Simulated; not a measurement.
# Cu2B4Pd: from a guess to a relaxed structure, part 3 of 3

Where does this trial cell of Cu2B4Pd go when cell and atoms are let free?

DFT PBE, scalar-relativistic, plane waves, PAW. Earlier steps stand in the parts before.

**4. Spin check on a coarse mesh**

input.yaml

```yaml
crystal:
  lattice:
    - [6.4599474847, 0.0, 0.0]
    - [-3.2299737424, 5.5944786289, 0.0]
    - [0.0, 0.0, 3.9110241039]
  atoms:
    - { symbol: Cu, position: [0.3333333333, 0.6666666667, 0.0] }
    - { symbol: Cu, position: [0.6666666667, 0.3333333333, 0.0] }
    - { symbol: B, position: [0.5, 0.0, 0.0] }
    - { symbol: B, position: [0.0, 0.5, 0.0] }
    - { symbol: B, position: [0.5, 0.5, 0.0] }
    - { symbol: B, position: [0.0, 0.0, 0.5] }
    - { symbol: Pd, position: [0.0, 0.0, 0.0], spin: 1.0 }
basis:
  ecutwfc: 420
kpoints:
  mp_grid: { grid: [3, 3, 4] }
hamiltonian:
  xc: pbe
scf:
  occupations: { method: gaussian, width: 0.1 }
  lower_state_search: "off"
output:
  forces: true
  stress: true
  eigenvalues: true
  populations: true
magnetization:
  spin_polarized: true
```

The run is started by

```
$ dft run input.yaml --threads 1 --pin off --max-ram 2560MiB --backend cpu --events-out ev --progress --plain --runs-dir out
```

What it wrote, shortened:

```text
[...]
SCF converged after 20 iterations
Magnetization: 0.0002 μB (34.0001 up, 33.9999 down)
Absolute magnetization: 0.0002 μB (∫|ρ↑−ρ↓|, with the PAW one-centre terms)
Spin contamination: 0.0000 ħ² per cell (⟨S²⟩ above its minimum at these occupations)
[...]
Free energy (F): -20833.457171 eV
[...]
E sigma→0 (E₀):  -20833.436423 eV
Entropy (-TS):   -0.041495 eV (-5.928 meV/atom)
Fermi energy:    4.565774 eV
[...]
        0.000000       0.000000      -0.044507
  P = ⅓ Tr σ = 0.6453 GPa (6.453 kbar)
--- Band table (eV; the first three rows and the last of 18) ---
[...]
--- Löwdin populations: 7 sites ---
  site symbol       q [e]    m [muB]
     0     Cu     18.1200     0.0000
     1     Cu     18.1200     0.0000
     2      B      3.6275     0.0001
     3      B      3.6275     0.0001
     4      B      3.6275     0.0001
     5      B      3.4818     0.0000
     6     Pd     17.0296     0.0000
  spilling = 0.005382 (of n_electrons = 68.000000)
```

It took 14 s on 1 thread of Arm Neoverse V2, shared host; peak memory 0.44 GiB.

By site:

| atom | Löwdin electrons |
| --- | --- |
| Cu1 | 18.12 |
| Cu2 | 18.12 |
| B3 | 3.63 |
| B4 | 3.63 |
| B5 | 3.63 |
| B6 | 3.48 |
| Pd7 | 17.03 |

The Löwdin counts miss 0.37 of the 68 electrons, which the atomic orbitals do not span, so they are no charges.

The same cell is solved with trial moments on Pd. The largest site moment that stays is 0.00 μB and the cell's total 0.00 μB. The workflow keeps spin only above 0.25 μB on a site, so the next run goes without spin.

**5. Relaxation on the finer mesh**

The end of the coarse run is made exact in the group found at a tolerance of 0.06 Å and reduced to its primitive cell.

Edit input.yaml of step 4 so:

```diff
@@ -12,3 +12,3 @@
     - { symbol: B, position: [0.0, 0.0, 0.5] }
-    - { symbol: Pd, position: [0.0, 0.0, 0.0], spin: 1.0 }
+    - { symbol: Pd, position: [0.0, 0.0, 0.0] }
 basis:
@@ -16,3 +16,3 @@
 kpoints:
-  mp_grid: { grid: [3, 3, 4] }
+  mp_grid: { grid: [6, 6, 10] }
 hamiltonian:
@@ -21,3 +21,2 @@
   occupations: { method: gaussian, width: 0.1 }
-  lower_state_search: "off"
 output:
@@ -26,4 +25,6 @@
   eigenvalues: true
-  populations: true
-magnetization:
-  spin_polarized: true
+relax:
+  adjacent_minimum: "off"
+  f_tol: 0.01
+  max_steps: 80
+  cell: { stress_tol: 0.05 }
```

The run is started by

```
$ dft run input.yaml --threads 1 --pin off --max-ram 2560MiB --backend cpu --events-out ev --progress --plain --runs-dir out
```

What it wrote:

```text
Warning: RAYON_NUM_THREADS=1 ignored (pool sized by the plan → 1); use --threads N
Engine: dft, aarch64-unknown-linux-gnu
Pseudopotentials: kind: paw
Pseudopotential: Cu, paw, valence charge 19, recommended cutoff 420 eV (normal), Cu.paw
Pseudopotential: B, paw, valence charge 3, recommended cutoff 420 eV (normal), B.paw
Pseudopotential: Pd, paw, valence charge 18, recommended cutoff 420 eV (normal), Pd.paw
Functional definition: PBE
  parameter kappa = 0.804
  parameter beta = 0.06672455060314922
  exchange = pbe_x(kappa = kappa, mu = beta*pi^2/3)
  correlation = pbe_c(beta = beta)
Crystal: 7 atoms, lattice volume = 141.345 Å³
Basis set: ecut = 420 eV, 2797 PW (Γ), exchange–correlation on 90×90×54 points (8 copies of the dense FFT grid, shifted against one another)
Bands: 41, of which v1, the nominal top of the filled ones, is band 34 counted from 1 (33 counted from 0)
Symmetry: 24 space group operations
Space group: P6/mmm (ITA 191), of the structure as read, at distance tolerance 5.2e-5 Å
k-points: 42 of 360
Non-local potential: Cu, projectors of the file, l = 0: 3, l = 1: 2, l = 2: 3, l = 3: 1
Non-local potential: B, projectors of the file, l = 0: 2, l = 1: 2, l = 2: 1
Non-local potential: Pd, projectors of the file, l = 0: 2, l = 1: 2, l = 2: 2, l = 3: 1
PAW form: soft (Blöchl's): semilocal exchange-correlation on the pseudo side does not see the compensation charge
PAW one-centre angular grid: Cu, 590 points (default); XC on 64 Gauss nodes
PAW one-centre angular grid: B, 110 points (default); XC on 64 Gauss nodes
PAW one-centre angular grid: Pd, 590 points (default); XC on 64 Gauss nodes
Initial density: superposition of atomic densities (neutral atoms: chi_scale 0, normalization atom), corrected by the library's trained network
Initial wavefunctions: pseudopotential atomic-orbital guess
Functional: x = pbe(κ = 0.804, μ = 0.2195149727645171), c = pbe(β = 0.06672455060314922)
SCF iter   1: F=—  HF=-20833.600493 eV  |F-HF|=—  |Δ(HF+E_count)|=         —  Δρ=1.06e-2  dr2=4.94e-1  ethr=1.77e-3  ⟨swp⟩=6.1  Hψ=6972  notcnv=0
preconditioner: auto → LDOS  [metal: Δε(μ)=0.029 eV  Ē_g=5.608 eV  σ=0.100 eV  W_gap=0.16  n_scr=32 (ndim 8)  ℏωp=20.7 eV  f_vac=0.101  D(μ)=2.86/eV (n_scr^D=8)  β→1.0]
SCF iter   2: F=—  HF=-20833.602363 eV  |F-HF|=—  |Δ(HF+E_count)|=   1.87e-3  Δρ=1.62e-2  dr2=4.27e-1  ethr=7.26e-4  ⟨swp⟩=2.9  Hψ=3255  notcnv=0  defer=71
SCF iter   3: F=—  HF=-20833.526312 eV  |F-HF|=—  |Δ(HF+E_count)|=   7.61e-2  Δρ=4.64e-3  dr2=2.31e-2  ethr=6.27e-4  ⟨swp⟩=2.0  Hψ=2799  notcnv=0  defer=68
SCF iter   4: F=—  HF=-20833.523709 eV  |F-HF|=—  |Δ(HF+E_count)|=   2.60e-3  Δρ=2.15e-3  dr2=5.56e-3  ethr=3.39e-5  ⟨swp⟩=2.0  Hψ=2748  notcnv=0  defer=54
SCF iter   5: F=—  HF=-20833.523155 eV  |F-HF|=—  |Δ(HF+E_count)|=   5.54e-4  Δρ=4.75e-4  dr2=4.37e-4  ethr=8.18e-6  ⟨swp⟩=2.0  Hψ=2384  notcnv=0  defer=54
SCF iter   6: F=—  HF=-20833.523242 eV  |F-HF|=—  |Δ(HF+E_count)|=   8.63e-5  Δρ=1.61e-4  dr2=3.87e-5  ethr=6.43e-7  ⟨swp⟩=2.0  Hψ=2610  notcnv=0  defer=54
SCF iter   7: F=—  HF=-20833.523254 eV  |F-HF|=—  |Δ(HF+E_count)|=   1.22e-5  Δρ=3.78e-5  dr2=2.91e-6  ethr=5.68e-8  ⟨swp⟩=2.0  Hψ=2653  notcnv=0  defer=55
SCF iter   8: F=—  HF=-20833.523256 eV  |F-HF|=—  |Δ(HF+E_count)|=   2.57e-6  Δρ=1.63e-5  dr2=4.04e-7  ethr=4.29e-9  ⟨swp⟩=2.0  Hψ=2618  notcnv=0  defer=55
SCF iter   9: F=-20833.523257 eV  HF=-20833.523257 eV  |F-HF|=1.42e-9  |Δ(HF+E_count)|=   6.14e-8  Δρ=1.48e-6  dr2=3.64e-9  ethr=1.47e-10  ⟨swp⟩=9.0  Hψ=6851  notcnv=0
SCF 1 converged in 9 iterations: F = -20833.523257 eV  dr2 = 3.64e-9
relax step   1: F+E_penalty+E_count = -20833.52325656 eV  Δ(F+E_penalty+E_count) = +0.000e0 eV  max|allowed force component| = 3.635e-17 eV/Å  Δτ_max = 0.0000 Å  P = +0.147 GPa  Ω = 141.345 Å³  (9 SCF iters, dr2 threshold 1.00e-7 eV, accepted)
Crystal: 7 atoms, lattice volume = 141.552 Å³
Initial density: handed on by an earlier stage of this run
Initial wavefunctions: those handed on with the density
iter 1 solved again at ethr=4.09e-7 eV; its pass at ethr=3.10e-3 eV (dr2=2.78e-4 eV) is discarded
SCF iter   1: F=—  HF=-20833.523428 eV  |F-HF|=—  |Δ(HF+E_count)|=         —  Δρ=4.33e-4  dr2=2.96e-4  ethr=4.09e-7  ⟨swp⟩=2.4  Hψ=7074  notcnv=0
preconditioner: auto → LDOS  [metal: Δε(μ)=0.007 eV  Ē_g=5.609 eV  σ=0.100 eV  W_gap=0.04  n_scr=32 (ndim 8)  ℏωp=20.7 eV  f_vac=0.113  D(μ)=2.66/eV (n_scr^D=8)  β→1.0]
SCF iter   2: F=—  HF=-20833.523577 eV  |F-HF|=—  |Δ(HF+E_count)|=   1.49e-4  Δρ=1.08e-3  dr2=1.11e-3  ethr=4.09e-7  ⟨swp⟩=2.0  Hψ=3157  notcnv=0  recentre
SCF iter   3: F=—  HF=-20833.523394 eV  |F-HF|=—  |Δ(HF+E_count)|=   1.84e-4  Δρ=2.08e-4  dr2=4.35e-5  ethr=4.09e-7  ⟨swp⟩=2.0  Hψ=3058  notcnv=0
SCF iter   4: F=—  HF=-20833.523361 eV  |F-HF|=—  |Δ(HF+E_count)|=   3.26e-5  Δρ=2.96e-5  dr2=1.05e-6  ethr=6.40e-8  ⟨swp⟩=2.0  Hψ=2240  notcnv=0
SCF iter   5: F=-20833.523361 eV  HF=-20833.523361 eV  |F-HF|=8.72e-9  |Δ(HF+E_count)|=   2.38e-8  Δρ=1.29e-5  dr2=1.08e-7  ethr=2.27e-10  ⟨swp⟩=3.1  Hψ=6958  notcnv=0
SCF 2 converged in 5 iterations: F = -20833.523361 eV  dr2 = 1.08e-7
relax step   2: F+E_penalty+E_count = -20833.52336113 eV  Δ(F+E_penalty+E_count) = -1.046e-4 eV  max|allowed force component| = 3.635e-17 eV/Å  Δτ_max = 0.0000 Å  P = +0.073 GPa  Ω = 141.552 Å³  energy of the carried Pulay correction = -9.029e-5 eV  (5 SCF iters, dr2 threshold 1.54e-7 eV, accepted)
Crystal: 7 atoms, lattice volume = 141.754 Å³
iter 1 solved again at ethr=3.88e-7 eV; its pass at ethr=3.10e-3 eV (dr2=2.64e-4 eV) is discarded
SCF iter   1: F=—  HF=-20833.523401 eV  |F-HF|=—  |Δ(HF+E_count)|=         —  Δρ=4.18e-4  dr2=2.80e-4  ethr=3.88e-7  ⟨swp⟩=2.4  Hψ=6973  notcnv=0
preconditioner: auto → LDOS  [metal: Δε(μ)=0.010 eV  Ē_g=5.604 eV  σ=0.100 eV  W_gap=0.06  n_scr=32 (ndim 8)  ℏωp=20.7 eV  f_vac=0.113  D(μ)=2.66/eV (n_scr^D=8)  β→1.0]
SCF iter   2: F=—  HF=-20833.523542 eV  |F-HF|=—  |Δ(HF+E_count)|=   1.42e-4  Δρ=1.06e-3  dr2=1.05e-3  ethr=3.88e-7  ⟨swp⟩=2.0  Hψ=3161  notcnv=0  recentre
SCF iter   3: F=—  HF=-20833.523367 eV  |F-HF|=—  |Δ(HF+E_count)|=   1.75e-4  Δρ=1.92e-4  dr2=3.69e-5  ethr=3.88e-7  ⟨swp⟩=2.0  Hψ=3058  notcnv=0
SCF iter   4: F=—  HF=-20833.523337 eV  |F-HF|=—  |Δ(HF+E_count)|=   3.04e-5  Δρ=3.22e-5  dr2=1.15e-6  ethr=5.42e-8  ⟨swp⟩=2.0  Hψ=2244  notcnv=0
SCF iter   5: F=—  HF=-20833.523335 eV  |F-HF|=—  |Δ(HF+E_count)|=   1.91e-6  Δρ=1.40e-5  dr2=1.38e-7  ethr=1.69e-9  ⟨swp⟩=2.0  Hψ=2605  notcnv=0
SCF iter   6: F=—  HF=-20833.523335 eV  |F-HF|=—  |Δ(HF+E_count)|=   4.20e-8  Δρ=6.86e-6  dr2=4.78e-8  ethr=5.26e-11  ⟨swp⟩=4.1  Hψ=5842  notcnv=0
SCF iter   7: F=-20833.523335 eV  HF=-20833.523335 eV  |F-HF|=8.22e-10  |Δ(HF+E_count)|=   7.61e-9  Δρ=8.10e-7  dr2=9.22e-10  ethr=5.26e-11  ⟨swp⟩=4.2  Hψ=5428  notcnv=0
SCF 3 converged in 7 iterations: F = -20833.523335 eV  dr2 = 9.22e-10
relax step   3: F+E_penalty+E_count = -20833.52333495 eV  Δ(F+E_penalty+E_count) = +2.618e-5 eV  max|allowed force component| = 1.322e-17 eV/Å  Δτ_max = 0.0000 Å  P = +0.001 GPa  Ω = 141.754 Å³  energy of the carried Pulay correction = -1.781e-4 eV  (7 SCF iters, dr2 threshold 3.57e-8 eV, accepted)
Initial wavefunctions: pseudopotential atomic-orbital guess (no wavefunctions were taken with the density)
iter 1 solved again at ethr=3.73e-8 eV; its pass at ethr=3.10e-3 eV (dr2=2.54e-5 eV) is discarded
SCF iter   1: F=—  HF=-20833.523111 eV  |F-HF|=—  |Δ(HF+E_count)|=         —  Δρ=9.51e-5  dr2=2.77e-7  ethr=3.73e-8  ⟨swp⟩=3.7  Hψ=11898  notcnv=0
preconditioner: auto → LDOS  [metal: Δε(μ)=0.009 eV  Ē_g=5.600 eV  σ=0.100 eV  W_gap=0.05  n_scr=32 (ndim 8)  ℏωp=20.7 eV  f_vac=0.113  D(μ)=2.66/eV (n_scr^D=8)  β→1.0]
SCF iter   2: F=—  HF=-20833.523513 eV  |F-HF|=—  |Δ(HF+E_count)|=   4.02e-4  Δρ=3.06e-6  dr2=1.44e-8  ethr=4.07e-10  ⟨swp⟩=2.0  Hψ=2775  notcnv=0
SCF iter   3: F=—  HF=-20833.523513 eV  |F-HF|=—  |Δ(HF+E_count)|=   7.84e-9  Δρ=6.98e-6  dr2=4.21e-8  ethr=2.11e-11  ⟨swp⟩=2.2  Hψ=3105  notcnv=0
SCF iter   4: F=—  HF=-20833.523513 eV  |F-HF|=—  |Δ(HF+E_count)|=   5.44e-9  Δρ=3.00e-6  dr2=8.04e-9  ethr=2.11e-11  ⟨swp⟩=2.0  Hψ=3141  notcnv=0
SCF iter   5: F=—  HF=-20833.523513 eV  |F-HF|=—  |Δ(HF+E_count)|=   1.35e-9  Δρ=5.05e-7  dr2=2.41e-10  ethr=1.18e-11  ⟨swp⟩=2.0  Hψ=2251  notcnv=0
SCF iter   6: F=-20833.523513 eV  HF=-20833.523513 eV  |F-HF|=1.09e-11  |Δ(HF+E_count)|=  2.55e-11  Δρ=7.38e-8  dr2=9.05e-12  ethr=1.00e-12  ⟨swp⟩=4.7  Hψ=6029  notcnv=0
SCF 4 converged in 6 iterations: F = -20833.523513 eV  dr2 = 9.05e-12
relax step   4: F+E_penalty+E_count = -20833.52351284 eV  Δ(F+E_penalty+E_count) = -1.779e-4 eV  max|allowed force component| = 1.784e-17 eV/Å  Δτ_max = 0.0000 Å  P = +0.002 GPa  Ω = 141.754 Å³  stress off target by 2.51e-3 GPa  SCF on the basis re-selected at this cell (its energy is not comparable with the rows above)  (6 SCF iters)
basis re-selected at this cell: Δ(F+E_penalty+E_count) = -1.779e-4 eV, ΔP = +0.001 GPa vs the last step (what re-selecting the basis moved, of the pressure what is left beyond the Pulay correction that the steps carried, after the strain that the cell walked since its last selection, with what the two solves' SCF thresholds leave and, on support functions, any second-order correction that the steps lacked; it is no measure of the basis error at this ecutwfc). This SCF's stress stands 2.51e-3 GPa from its target on what of the cell is left free (relax.cell.stress_tol is 5.00e-2 GPa) and its largest allowed force component is 1.78e-17 eV/Å (relax.f_tol is 1.00e-2 eV/Å): within both
SCF converged after 6 iterations
Free energy (F): -20833.523513 eV
Harris-Foulkes:  -20833.523513 eV  (|F-HF|=1.09e-11)
Internal energy: -20833.510189 eV  (E = F + TS)
E sigma→0 (E₀):  -20833.516851 eV
Entropy (-TS):   -0.013324 eV (-1.903 meV/atom)
Fermi energy:    4.591280 eV
--- Per-component energies (eV) ---
  E_band       = -1646.028755
  E_kinetic    = 1263.321503
  E_local      = -15805.188131  (includes V_loc(G=0)·N_el)
  E_nonlocal   = 1030.000748
  E_hartree    = 6821.624012
  E_xc         = -461.848510
  E_vxc        = -575.543025  (∫ρ·V_xc dr)
  E_paw        = -7367.084934  (= ΣΔE_a)
  E_vpaw       = -1201.869034  (= ΣTr[D̂ρ^β])
  E_aug_tail   = 0.000791  (compensation charges beyond the density's cutoff)
  E_ewald      = -6314.335669
  E_smearing   = -0.013324  (= −TS)
  E_closure    = -0.000000  (closes the sum)
  Σ components = -20833.523513   (vs F -20833.523513, Δ=0.00e0)
--- Forces (eV/Å), atoms counted from 1 ---
  atom   1  Cu    -0.00000000    -0.00000000    -0.00000000
  atom   2  Cu     0.00000000     0.00000000     0.00000000
  atom   3  B      0.00000000     0.00000000    -0.00000000
  atom   4  B     -0.00000000     0.00000000    -0.00000000
  atom   5  B      0.00000000     0.00000000     0.00000000
  atom   6  B     -0.00000000     0.00000000     0.00000000
  atom   7  Pd    -0.00000000     0.00000000     0.00000000
  max |Σ_I F_I| component: 4.63e-18 eV/Å
--- Stress (GPa, compression-positive) ---
        0.002513      -0.000000       0.000000
       -0.000000       0.002513       0.000000
        0.000000       0.000000       0.002095
  P = ⅓ Tr σ = 0.0024 GPa (0.024 kbar)
--- Band table (eV; the first three rows and the last of 42) ---
  k-point 0: bands = ["-109.3496", "-109.3496", "-80.2011", "-66.8650", "-66.8650", "-66.8646", "-66.8646", "-66.3219", "-66.3218", "-46.5411", "-45.6493", "-45.6493", "-3.9717", "-3.0752", "-1.7046", "-1.7046", "-0.4731", "-0.4731", "-0.4317", "0.6312", "0.6312", "0.9315", "0.9315", "1.0608", "1.3201", "1.3201", "1.5306", "1.5306", "1.6203", "2.6214", "2.6214", "2.7115", "2.7115", "3.0845", "4.7338", "5.8201", "5.8201", "5.8361", "7.4458", "7.7746", "7.7746"]
  k-point 1: bands = ["-109.3496", "-109.3496", "-80.2011", "-66.8650", "-66.8650", "-66.8646", "-66.8646", "-66.3219", "-66.3218", "-46.5408", "-45.6492", "-45.6492", "-3.8999", "-3.0166", "-1.6874", "-1.6874", "-0.4712", "-0.4712", "-0.4235", "0.6163", "0.6163", "0.9215", "0.9215", "1.0780", "1.3377", "1.3377", "1.3740", "1.3740", "1.6698", "2.7185", "2.7185", "2.7566", "2.7566", "2.8329", "4.5540", "5.6154", "5.9644", "5.9644", "7.4613", "7.5998", "7.5998"]
  k-point 2: bands = ["-109.3496", "-109.3496", "-80.2011", "-66.8650", "-66.8650", "-66.8646", "-66.8646", "-66.3219", "-66.3219", "-46.5401", "-45.6491", "-45.6491", "-3.7074", "-2.8291", "-1.6415", "-1.6415", "-0.4659", "-0.4659", "-0.4027", "0.5782", "0.5782", "0.8753", "0.8753", "1.0931", "1.0931", "1.1178", "1.3830", "1.3830", "1.8094", "2.1079", "2.7380", "2.7380", "3.0099", "3.0099", "4.2066", "5.1566", "6.3516", "6.3516", "7.1844", "7.1844", "7.5023"]
  k-point 41: bands = ["-109.3496", "-109.3496", "-80.2012", "-66.8650", "-66.8648", "-66.8648", "-66.8646", "-66.3219", "-66.3219", "-46.5383", "-45.6489", "-45.6489", "-2.4951", "-2.4951", "-1.5213", "-1.3296", "-0.7469", "-0.3436", "-0.3436", "-0.2425", "0.3312", "0.3312", "0.5144", "0.5878", "0.7646", "0.7646", "0.9042", "1.4693", "1.4693", "2.1169", "2.1169", "3.7739", "3.7739", "4.1232", "4.1232", "4.3632", "5.8954", "6.3337", "7.4632", "7.4632", "8.0202"]
--- Relaxed structure (3 steps of the walk, 3 accepted, 1 SCFs on fresh bases) ---
  F+E_penalty+E_count = -20833.52351284 eV   max|allowed force component| = 1.784e-17 eV/Å   (the final SCF, on the basis selected at the relaxed cell)
  cell:  # Å, volume = 141.7542 Å³
    - [6.462882570815361, 2.8880731550770928e-11, 0.0]
    - [-3.2314412854326915, 5.597020487987342, 0.0]
    - [0.0, 0.0, 3.91879711339695]
  atoms:
    - { symbol: Cu, position: [0.33333333333333326, 0.6666666666666669, 0.0] }
    - { symbol: Cu, position: [0.6666666666666667, 0.33333333333333337, 0.0] }
    - { symbol: B, position: [0.5, 0.0, 0.0] }
    - { symbol: B, position: [-5.551115123125783e-17, 0.5, 0.0] }
    - { symbol: B, position: [0.5, 0.5000000000000001, 0.0] }
    - { symbol: B, position: [8.238583040437629e-36, -5.45071181947275e-35, 0.5000000000000001] }
    - { symbol: Pd, position: [1.7050940387921084e-35, 2.8687956943691194e-36, 0.0] }
```

Run time: 53 s. Hardware: 1 thread of Arm Neoverse V2, shared host; peak memory 0.51 GiB.

Relaxation path:

| step | E - E(step 1) (eV/cell) | largest force component (eV/Å) | pressure (GPa) | volume (Å³) |
| --- | --- | --- | --- | --- |
| 1 | 0.0000 | 0.0000 | 0.15 | 141.34 |
| 2 | -0.0001 | 0.0000 | 0.07 | 141.55 |
| 3 | -0.0001 | 0.0000 | 0.00 | 141.75 |
| 4 | -0.0003 | 0.0000 | 0.00 | 141.75 |

Step 1 is the start. Step 4 repeats the geometry before it on a plane-wave basis chosen anew for that cell, so its energy need not be comparable with the rows above.

|  | before | after | change |
| --- | --- | --- | --- |
| a (Å) | 6.460 | 6.463 | 0.0 % |
| b (Å) | 6.460 | 6.463 | 0.0 % |
| c (Å) | 3.911 | 3.919 | +0.2 % |
| volume (Å³/atom) | 20.19 | 20.25 | +0.3 % |
| shortest distance (Å) | 1.865 | 1.866 | 0.0 % |
| space group (0.01 Å) | P6/mmm | P6/mmm | same |

The run keeps the 24 symmetry operations of the start, so it could not have lowered the symmetry.

**6. Summary of results**

What follows sums up all 3 parts. Changes of volume or cell count from the first structure of part 1.

```
                              quantity                                                                       value
symmetry at the end (tolerance 0.05 Å)                                                space group P6/mmm (No. 191)
                     conventional cell  a = 6.463 Å, b = 6.463 Å, c = 3.919 Å, α = 90.00°, β = 90.00°, γ = 120.00°
                                volume                                                               20.25 Å³/atom
              energy over the elements                                                               +1.91 eV/atom
                       gap on the mesh                                                                none (metal)
```

The space group P6/mmm (No. 191) is kept, and the volume per atom grows by 129.1 % from the first guess. The formation energy is positive, so the separate elements lie lower. No finished test with a distortion of lower symmetry is shown, so the end may be a saddle point. Other magnetic orders were not searched.
